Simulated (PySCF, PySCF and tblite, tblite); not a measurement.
# C₅H₆F₂O₄: telling isomers apart by computed NMR, part 3 of 4

PySCF and tblite. Atoms count from 0. Earlier steps stand in the parts before.

## 12. Shieldings, isomer B, conformer 1: wB97X-D/6-31G*

What the job is given:

```
{"job": {"xc": "wB97X-D", "basis": "6-31G*", "kind": "nmr", "pop": false}, "charge": 0, "multiplicity": 1}
C      2.497570    -0.575515    -0.882438
O      1.168258    -0.179790    -1.193477
C      0.328232    -0.121493    -0.106220
O      0.640714     0.960508     0.754184
C     -0.285166     1.929423     0.666818
O     -0.230509     2.975182     1.209205
O     -1.310824     1.533105    -0.128020
C     -1.097216     0.226843    -0.597072
C     -2.179128    -0.712818    -0.048434
F     -2.119864    -1.899505    -0.687887
F     -1.974308    -0.971686     1.260484
H      2.965671     0.138541    -0.201857
H      2.503539    -1.572107    -0.430903
H      3.027709    -0.592125    -1.830797
H      0.375132    -1.043614     0.495920
H     -1.128452     0.209185    -1.692610
H     -3.188356    -0.292103    -0.164514
```

What it wrote:

```text
coarse grid: 15672 points
cycle   1  E = -694.1859709646  dE =  2.536e+00  |g| = 1.412e+00  |ddm| = 4.110e+00
cycle   2  E = -694.0013003464  dE =  1.847e-01  |g| = 1.808e+00  |ddm| = 2.111e+00
cycle   3  E = -694.5598395238  dE = -5.585e-01  |g| = 1.909e-01  |ddm| = 1.248e+00
cycle   4  E = -694.5655053039  dE = -5.666e-03  |g| = 8.463e-02  |ddm| = 1.718e-01
cycle   5  E = -694.5667849305  dE = -1.280e-03  |g| = 9.101e-03  |ddm| = 5.575e-02
cycle   6  E = -694.5668064256  dE = -2.150e-05  |g| = 4.244e-03  |ddm| = 1.375e-02
cycle   7  E = -694.5668104855  dE = -4.060e-06  |g| = 1.085e-03  |ddm| = 4.308e-03
final grid: 156312 points
cycle   8  E = -694.4979478170  dE = -1.303e-04  |g| = 1.066e-02  |ddm| = 3.703e-02
cycle   9  E = -694.4979484490  dE = -6.321e-07  |g| = 1.144e-02  |ddm| = 1.517e-02
cycle  10  E = -694.4979688043  dE = -2.036e-05  |g| = 6.820e-04  |ddm| = 6.982e-03
cycle  11  E = -694.4979689030  dE = -9.875e-08  |g| = 4.108e-04  |ddm| = 9.381e-04
cycle  12  E = -694.4979689368  dE = -3.381e-08  |g| = 1.261e-04  |ddm| = 4.162e-04
cycle  13  E = -694.4979689399  dE = -3.094e-09  |g| = 3.014e-05  |ddm| = 1.003e-04
cycle  14  E = -694.4979689402  dE = -2.781e-10  |g| = 8.271e-06  |ddm| = 5.222e-05
converged SCF energy = -694.4979689402

GIAO shielding tensors (ppm)
atom      isotropic    diamagn.    paramagn.     s11        s22        s33       span
  0 C      141.563     245.016    -103.452    110.871    121.639    192.180     81.309
  1 O      274.672     392.687    -118.015    220.507    289.369    314.139     93.631
  2 C       99.242     244.372    -145.130     73.957    101.850    121.918     47.961
  3 O      169.027     399.280    -230.253     76.507    205.636    224.937    148.429
  4 C       55.260     249.312    -194.052    -27.562     51.655    141.687    169.249
  5 O       67.491     394.219    -326.728    -79.339    -39.908    321.720    401.059
  6 O      200.667     395.919    -195.251     84.749    212.136    305.117    220.369
  7 C      116.415     248.953    -132.538    104.100    110.512    134.632     30.532
  8 C       84.076     235.517    -151.441     69.638     84.573     98.017     28.379
  9 F      341.039     471.629    -130.590    247.987    352.409    422.719    174.732
 10 F      341.732     475.385    -133.653    260.713    361.297    403.187    142.474
 11 H       28.563      28.807      -0.244     23.888     27.286     34.514     10.627
 12 H       29.148      29.025       0.123     25.378     27.148     34.919      9.541
 13 H       28.677      28.567       0.111     24.671     26.507     34.854     10.184
 14 H       26.821      31.452      -4.631     24.229     26.473     29.761      5.533
 15 H       28.210      30.452      -2.242     26.692     27.198     30.739      4.047
 16 H       26.257      25.449       0.808     23.845     24.967     29.957      6.112
```

Wall time 34 s (1 thread of Arm Neoverse V1, shared host); peak memory 0.91 GiB.

In short: HOMO -10.38 eV, LUMO 3.05 eV; dipole 3.92 D.

## 13. Single-point energy, isomer B, conformer 1: PBE0/def2-SVP

Changed since step 12:

```diff
@@ -1,2 +1,2 @@
-{"job": {"xc": "wB97X-D", "basis": "6-31G*", "kind": "nmr", "pop": false}, "charge": 0, "multiplicity": 1}
+{"job": {"xc": "PBE0", "basis": "def2-SVP", "kind": "sp"}, "charge": 0, "multiplicity": 1}
 C      2.497570    -0.575515    -0.882438
```

What it wrote:

```text
coarse grid: 15672 points
cycle   1  E = -693.0626321816  dE =  2.172e+00  |g| = 1.285e+00  |ddm| = 4.545e+00
cycle   2  E = -692.4886804775  dE =  5.740e-01  |g| = 2.187e+00  |ddm| = 3.033e+00
cycle   3  E = -693.3435127749  dE = -8.548e-01  |g| = 3.339e-01  |ddm| = 2.115e+00
cycle   4  E = -693.3632109660  dE = -1.970e-02  |g| = 1.030e-01  |ddm| = 3.222e-01
cycle   5  E = -693.3650588999  dE = -1.848e-03  |g| = 1.401e-02  |ddm| = 7.282e-02
cycle   6  E = -693.3650974736  dE = -3.857e-05  |g| = 5.810e-03  |ddm| = 1.917e-02
cycle   7  E = -693.3651042789  dE = -6.805e-06  |g| = 1.087e-03  |ddm| = 5.319e-03
final grid: 156312 points
cycle   8  E = -693.4855911042  dE = -3.379e-05  |g| = 1.552e-02  |ddm| = 4.008e-02
cycle   9  E = -693.4855405413  dE =  5.056e-05  |g| = 2.284e-02  |ddm| = 3.058e-02
cycle  10  E = -693.4856347354  dE = -9.419e-05  |g| = 2.409e-03  |ddm| = 1.899e-02
cycle  11  E = -693.4856358338  dE = -1.098e-06  |g| = 4.110e-04  |ddm| = 2.033e-03
cycle  12  E = -693.4856358620  dE = -2.821e-08  |g| = 1.330e-04  |ddm| = 4.390e-04
cycle  13  E = -693.4856358658  dE = -3.795e-09  |g| = 2.739e-05  |ddm| = 1.446e-04
cycle  14  E = -693.4856358659  dE = -1.210e-10  |g| = 1.394e-05  |ddm| = 3.468e-05
converged SCF energy = -693.4856358659
```

Run time: 15 s. Hardware: 1 thread of Arm Neoverse V1, shared host; peak memory 0.68 GiB.

This run: HOMO -8.61 eV, LUMO 0.98 eV; dipole 3.85 D.

## 14. Shieldings, isomer B, conformer 2: wB97X-D/6-31G*

What the job is given:

```
{"job": {"xc": "wB97X-D", "basis": "6-31G*", "kind": "nmr", "pop": false}, "charge": 0, "multiplicity": 1}
C      2.591302    -0.460459    -0.378344
O      1.223172    -0.534499    -0.756983
C      0.354021     0.027724     0.146292
O      0.443628     1.442033     0.169247
C     -0.625731     2.001095    -0.428817
O     -0.764695     3.155095    -0.627810
O     -1.537296     1.051542    -0.742564
C     -1.093916    -0.219936    -0.340506
C     -2.019196    -0.775356     0.753243
F     -3.101997    -1.351006     0.203303
F     -1.386613    -1.742018     1.456627
H      2.752723    -0.982488     0.569577
H      3.142493    -0.952761    -1.174873
H      2.912519     0.578991    -0.285707
H      0.546747    -0.328353     1.171703
H     -1.087594    -0.900943    -1.199365
H     -2.356565     0.003371     1.455066
```

What it wrote:

```text
coarse grid: 15672 points
cycle   1  E = -694.1818542239  dE =  2.541e+00  |g| = 1.419e+00  |ddm| = 4.106e+00
cycle   2  E = -693.9865115202  dE =  1.953e-01  |g| = 1.830e+00  |ddm| = 2.154e+00
cycle   3  E = -694.5590703770  dE = -5.726e-01  |g| = 1.925e-01  |ddm| = 1.277e+00
cycle   4  E = -694.5648188267  dE = -5.748e-03  |g| = 8.565e-02  |ddm| = 1.730e-01
cycle   5  E = -694.5661270219  dE = -1.308e-03  |g| = 9.466e-03  |ddm| = 5.628e-02
cycle   6  E = -694.5661491592  dE = -2.214e-05  |g| = 4.558e-03  |ddm| = 1.411e-02
cycle   7  E = -694.5661535685  dE = -4.409e-06  |g| = 1.166e-03  |ddm| = 4.408e-03
final grid: 156312 points
cycle   8  E = -694.4955260599  dE = -1.383e-04  |g| = 1.018e-02  |ddm| = 3.928e-02
cycle   9  E = -694.4955264123  dE = -3.523e-07  |g| = 1.105e-02  |ddm| = 1.464e-02
cycle  10  E = -694.4955451010  dE = -1.869e-05  |g| = 5.877e-04  |ddm| = 6.781e-03
cycle  11  E = -694.4955451808  dE = -7.989e-08  |g| = 3.958e-04  |ddm| = 9.502e-04
cycle  12  E = -694.4955452140  dE = -3.319e-08  |g| = 1.032e-04  |ddm| = 4.038e-04
cycle  13  E = -694.4955452161  dE = -2.051e-09  |g| = 3.340e-05  |ddm| = 9.092e-05
cycle  14  E = -694.4955452164  dE = -3.001e-10  |g| = 9.210e-06  |ddm| = 5.167e-05
converged SCF energy = -694.4955452164

GIAO shielding tensors (ppm)
atom      isotropic    diamagn.    paramagn.     s11        s22        s33       span
  0 C      141.508     244.912    -103.404    110.721    121.512    192.292     81.571
  1 O      274.145     393.220    -119.075    220.856    288.634    312.945     92.089
  2 C       98.222     244.652    -146.430     74.524    102.686    117.456     42.932
  3 O      168.383     399.284    -230.901     73.970    207.266    223.911    149.941
  4 C       55.044     249.273    -194.229    -26.991     50.640    141.485    168.476
  5 O       66.270     393.974    -327.704    -79.545    -41.581    319.936    399.481
  6 O      199.940     395.136    -195.196     84.578    216.866    298.375    213.796
  7 C      115.169     248.841    -133.671    101.805    113.727    129.975     28.170
  8 C       81.783     241.754    -159.971     66.192     85.682     93.475     27.284
  9 F      330.626     467.173    -136.547    250.042    350.181    391.656    141.614
 10 F      337.530     473.155    -135.625    248.176    350.833    413.580    165.404
 11 H       29.162      28.962       0.201     25.328     27.219     34.940      9.611
 12 H       28.671      28.630       0.041     24.686     26.508     34.819     10.133
 13 H       28.597      28.751      -0.154     23.904     27.323     34.562     10.658
 14 H       27.061      31.248      -4.186     25.148     25.963     30.073      4.926
 15 H       28.069      30.640      -2.570     26.238     27.855     30.115      3.878
 16 H       26.467      27.467      -1.000     24.906     25.853     28.642      3.737
```

It took 34 s on 1 thread of Arm Neoverse V1, shared host; peak memory 0.9 GiB.

Key values: HOMO -10.45 eV, LUMO 2.94 eV; dipole 3.94 D.

## 15. Single-point energy, isomer B, conformer 2: PBE0/def2-SVP

Changed since step 14:

```diff
@@ -1,2 +1,2 @@
-{"job": {"xc": "wB97X-D", "basis": "6-31G*", "kind": "nmr", "pop": false}, "charge": 0, "multiplicity": 1}
+{"job": {"xc": "PBE0", "basis": "def2-SVP", "kind": "sp"}, "charge": 0, "multiplicity": 1}
 C      2.591302    -0.460459    -0.378344
```

What it wrote:

```text
coarse grid: 15672 points
cycle   1  E = -693.0569591714  dE =  2.178e+00  |g| = 1.294e+00  |ddm| = 4.528e+00
cycle   2  E = -692.4631157829  dE =  5.938e-01  |g| = 2.218e+00  |ddm| = 3.188e+00
cycle   3  E = -693.3418133167  dE = -8.787e-01  |g| = 3.344e-01  |ddm| = 2.215e+00
cycle   4  E = -693.3614679751  dE = -1.965e-02  |g| = 1.060e-01  |ddm| = 3.244e-01
cycle   5  E = -693.3634266687  dE = -1.959e-03  |g| = 1.475e-02  |ddm| = 7.538e-02
cycle   6  E = -693.3634676135  dE = -4.094e-05  |g| = 6.474e-03  |ddm| = 1.992e-02
cycle   7  E = -693.3634754849  dE = -7.871e-06  |g| = 1.336e-03  |ddm| = 5.766e-03
final grid: 156312 points
cycle   8  E = -693.4826705985  dE = -3.342e-05  |g| = 1.504e-02  |ddm| = 4.173e-02
cycle   9  E = -693.4826232029  dE =  4.740e-05  |g| = 2.214e-02  |ddm| = 2.974e-02
cycle  10  E = -693.4827118013  dE = -8.860e-05  |g| = 2.270e-03  |ddm| = 1.879e-02
cycle  11  E = -693.4827127779  dE = -9.766e-07  |g| = 4.031e-04  |ddm| = 1.962e-03
cycle  12  E = -693.4827128052  dE = -2.722e-08  |g| = 1.387e-04  |ddm| = 4.464e-04
cycle  13  E = -693.4827128090  dE = -3.880e-09  |g| = 3.566e-05  |ddm| = 1.553e-04
cycle  14  E = -693.4827128092  dE = -2.010e-10  |g| = 1.523e-05  |ddm| = 3.823e-05
converged SCF energy = -693.4827128092
```

Run time: 14 s. Hardware: 1 thread of Arm Neoverse V1, shared host; peak memory 0.68 GiB.

This run: HOMO -8.68 eV, LUMO 0.86 eV; dipole 3.88 D.

## 16. Boltzmann average, isomer B: properties at wB97X-D/6-31G*

What the job is given:

```
{"job": {"study": "conf", "smiles": "CO[C@H]1OC(=O)O[C@@H]1C(F)F", "search": {"seed": 3905, "n_embed": 90, "ff_keep": 18, "window": 2.5, "nmax": 6, "temps": [250, 298.15, 350], "t_ref": 298.15, "order": 0.001}, "level": {"nmr": {"xc": "wB97X-D", "basis": "6-31G*"}, "sp": {"xc": "PBE0", "basis": "def2-SVP"}}, "kind": "conf"}, "charge": 0, "multiplicity": 1}
C      2.497570    -0.575515    -0.882438
O      1.168258    -0.179790    -1.193477
C      0.328232    -0.121493    -0.106220
O      0.640714     0.960508     0.754184
C     -0.285166     1.929423     0.666818
O     -0.230509     2.975182     1.209205
O     -1.310824     1.533105    -0.128020
C     -1.097216     0.226843    -0.597072
C     -2.179128    -0.712818    -0.048434
F     -2.119864    -1.899505    -0.687887
F     -1.974308    -0.971686     1.260484
H      2.965671     0.138541    -0.201857
H      2.503539    -1.572107    -0.430903
H      3.027709    -0.592125    -1.830797
H      0.375132    -1.043614     0.495920
H     -1.128452     0.209185    -1.692610
H     -3.188356    -0.292103    -0.164514
```

What it wrote:

```text
conformer  sym    E(xTB)   E(DFT)   G(298.15 K)  weight  dipole/D
    1     C1      0.000    0.000    0.000   0.9558    3.850
    2     C1      0.939    1.883    1.821   0.0442    3.877

mean shielding (ppm) by class
class atoms           250 K   298.15 K      350 K
  0 C  0            141.562    141.561     141.56
  1 O  1            274.659    274.648    274.635
  2 C  2             99.216     99.196     99.172
  3 O  3            169.011    168.998    168.983
  4 C  4             55.255     55.251     55.245
  5 O  5             67.461     67.437     67.407
  6 O  6            200.649    200.635    200.617
  7 C  7            116.384     116.36    116.329
  8 C  8             84.019     83.975     83.919
  9 F  9            340.781    340.578    340.325
 10 F  10           341.628    341.546    341.444
 11 H  11,12,13      28.797     28.797     28.797
 12 H  14            26.827     26.832     26.837
 13 H  15            28.206     28.203       28.2
 14 H  16            26.262     26.266     26.271
```

The search (ETKDG, MMFF94s, GFN2-xTB) embedded 90 structures, kept 6 distinct ones after the force field and 3 after xTB; 2 were carried on (window 2.5 kcal/mol at the search's own energies). Energies: PBE0/def2-SVP with D3(BJ).

Conformer by conformer (298 K):

```
no.  group  mirror pair  ΔE xTB  ΔE DFT    ΔG  weight (%)  μ (D)  C0–O1–C2–O3 (°)  O6–C7–C8–F9 (°)     A, B, C (GHz)
  1     C1           no    0.00    0.00  0.00        95.6   3.85               70              169  1.30, 1.02, 0.67
  2     C1           no    0.94    1.88  1.82         4.4   3.88               71               83  1.35, 0.93, 0.62
```

Energies in kcal/mol. ΔG holds xTB vibrations and rotation, symmetry numbers and mirror pairs.

Weights (%) by temperature:

```
no.  250 K  298 K  350 K
  1   97.5   95.6   93.1
  2    2.5    4.4    6.9
```

How the weights hang on the way they are made:

```
                                  scheme    1   2  mean μ (D)
                         DFT free energy   96   4        3.85
            DFT energy, symmetry counted   96   4        3.85
                        DFT energy alone   96   4        3.85
            xTB energy, symmetry counted   83  17        3.85
                         xTB free energy   81  19        3.85
                   lowest conformer only  100   0        3.85
                           equal weights   50  50        3.86
conformers found from three starts alone  100   0        3.85
```

Shifts against references run at the same level (¹³C TMS 196.9, ¹⁷O H2O 326.7, ¹⁹F CFCl3 205.1, ¹H TMS 32.52 ppm of shielding), by class of atoms, at 298 K:

```
        atoms                                    environment   no. 1   no. 2  average
           C4                               carbonate carbon   141.6   141.8    141.6
           C8                           sp3 CH bonded to 2 F   112.8   115.1    112.9
           C2                 sp3 carbon bearing two oxygens    97.6    98.6     97.7
           C7                             sp3 CH bonded to O    80.4    81.7     80.5
           C0                      methyl carbon bonded to O    55.3    55.3     55.3
          H16            hydrogen on an sp3 CH bonded to 2 F    6.26    6.05     6.25
          H14  hydrogen on an sp3 carbon bearing two oxygens    5.70    5.46     5.69
          H15              hydrogen on an sp3 CH bonded to O    4.31    4.45     4.31
H11, H12, H13        hydrogen on a methyl carbon bonded to O    3.72    3.71     3.72
           O5                      carbonate carbonyl oxygen   259.2   260.4    259.2
           O3                        carbonate alkoxy oxygen   157.6   158.3    157.7
           O6                        carbonate alkoxy oxygen   126.0   126.7    126.0
           O1                                   ether oxygen    52.0    52.5     52.0
           F9                        fluorine of a CF2 group  -136.0  -125.6   -135.5
          F10                        fluorine of a CF2 group  -136.7  -132.5   -136.5
```

Effective distances for nuclear Overhauser effects, ⟨r⁻⁶⟩^(−1/6) over all pairs of two classes (Å): H15···H16 2.63; H11···H14 2.71; H14···H15 2.94; H14···H16 3.62.

## 17. Shieldings, isomer A, conformer 1: B97-D/cc-pVDZ

What the job is given:

```
{"job": {"xc": "B97-D", "basis": "cc-pVDZ", "kind": "nmr", "pop": false}, "charge": 0, "multiplicity": 1}
C      2.163026    -0.869270     0.561154
O      0.766592    -0.672105     0.380870
C      0.447478     0.212992    -0.624316
O      0.744035     1.547051    -0.253188
C     -0.381764     2.200390     0.102764
O     -0.415397     3.273497     0.589981
O     -1.469103     1.459428    -0.205725
C     -1.089436     0.254118    -0.823913
C     -1.800923    -0.936066    -0.169202
F     -3.119994    -0.879890    -0.433393
F     -1.351688    -2.082803    -0.721261
H      2.654270     0.065992     0.837805
H      2.612588    -1.266949    -0.353298
H      2.253837    -1.593633     1.365849
H      1.002757    -0.005702    -1.549477
H     -1.366767     0.284876    -1.885679
H     -1.656509    -0.979897     0.918219
```

What it wrote:

```text
coarse grid: 15672 points
cycle   1  E = -693.9233055183  dE =  2.088e+00  |g| = 1.469e+00  |ddm| = 8.173e+00
cycle   2  E = -692.3670620988  dE =  1.556e+00  |g| = 3.170e+00  |ddm| = 5.501e+00
cycle   3  E = -694.2220275736  dE = -1.855e+00  |g| = 6.447e-01  |ddm| = 4.111e+00
cycle   4  E = -694.3021936962  dE = -8.017e-02  |g| = 1.974e-01  |ddm| = 9.575e-01
cycle   5  E = -694.3086909379  dE = -6.497e-03  |g| = 5.854e-02  |ddm| = 2.850e-01
cycle   6  E = -694.3094262254  dE = -7.353e-04  |g| = 1.805e-02  |ddm| = 1.094e-01
cycle   7  E = -694.3094884242  dE = -6.220e-05  |g| = 5.421e-03  |ddm| = 2.905e-02
cycle   8  E = -694.3094937715  dE = -5.347e-06  |g| = 1.907e-03  |ddm| = 8.534e-03
final grid: 156312 points
cycle   9  E = -694.3295558449  dE = -5.907e-05  |g| = 1.987e-02  |ddm| = 8.692e-02
cycle  10  E = -694.3294179254  dE =  1.379e-04  |g| = 3.505e-02  |ddm| = 6.485e-02
cycle  11  E = -694.3296167481  dE = -1.988e-04  |g| = 3.140e-03  |ddm| = 4.234e-02
cycle  12  E = -694.3296186039  dE = -1.856e-06  |g| = 8.579e-04  |ddm| = 4.367e-03
cycle  13  E = -694.3296187413  dE = -1.375e-07  |g| = 2.179e-04  |ddm| = 1.244e-03
cycle  14  E = -694.3296187496  dE = -8.273e-09  |g| = 8.607e-05  |ddm| = 3.280e-04
cycle  15  E = -694.3296187510  dE = -1.341e-09  |g| = 2.365e-05  |ddm| = 1.251e-04
cycle  16  E = -694.3296187511  dE = -1.073e-10  |g| = 7.618e-06  |ddm| = 3.942e-05
converged SCF energy = -694.3296187511

GIAO shielding tensors (ppm)
atom      isotropic    diamagn.    paramagn.     s11        s22        s33       span
  0 C      137.312     244.686    -107.373    104.402    116.759    190.775     86.373
  1 O      260.626     395.188    -134.562    203.207    281.202    297.470     94.263
  2 C       92.912     252.954    -160.042     67.723     94.384    116.629     48.906
  3 O      153.051     398.156    -245.106     63.956    184.907    210.289    146.333
  4 C       53.803     258.614    -204.810    -23.937     46.970    138.377    162.314
  5 O       74.117     397.232    -323.115    -63.513    -28.861    314.726    378.239
  6 O      187.779     395.786    -208.007     73.121    207.215    283.001    209.880
  7 C      114.050     256.929    -142.879     93.944    110.320    137.886     43.942
  8 C       78.011     248.673    -170.662     56.959     81.490     95.583     38.624
  9 F      317.583     466.098    -148.516    228.811    332.838    391.099    162.288
 10 F      321.746     472.983    -151.237    228.376    335.345    401.517    173.141
 11 H       27.918      30.449      -2.531     23.312     26.372     34.071     10.759
 12 H       28.597      29.964      -1.366     24.743     26.400     34.649      9.905
 13 H       28.104      29.987      -1.883     24.310     25.867     34.135      9.825
 14 H       26.482      33.637      -7.155     24.271     25.617     29.557      5.285
 15 H       27.747      31.862      -4.115     25.338     26.861     31.042      5.704
 16 H       25.646      32.419      -6.773     23.107     26.610     27.220      4.113
```

Run time: 49 s. Hardware: 1 thread of Arm Neoverse V1, shared host; peak memory 0.76 GiB.

In short: HOMO -6.82 eV, LUMO -0.01 eV; dipole 3.96 D.

[end of part 3 of 4]
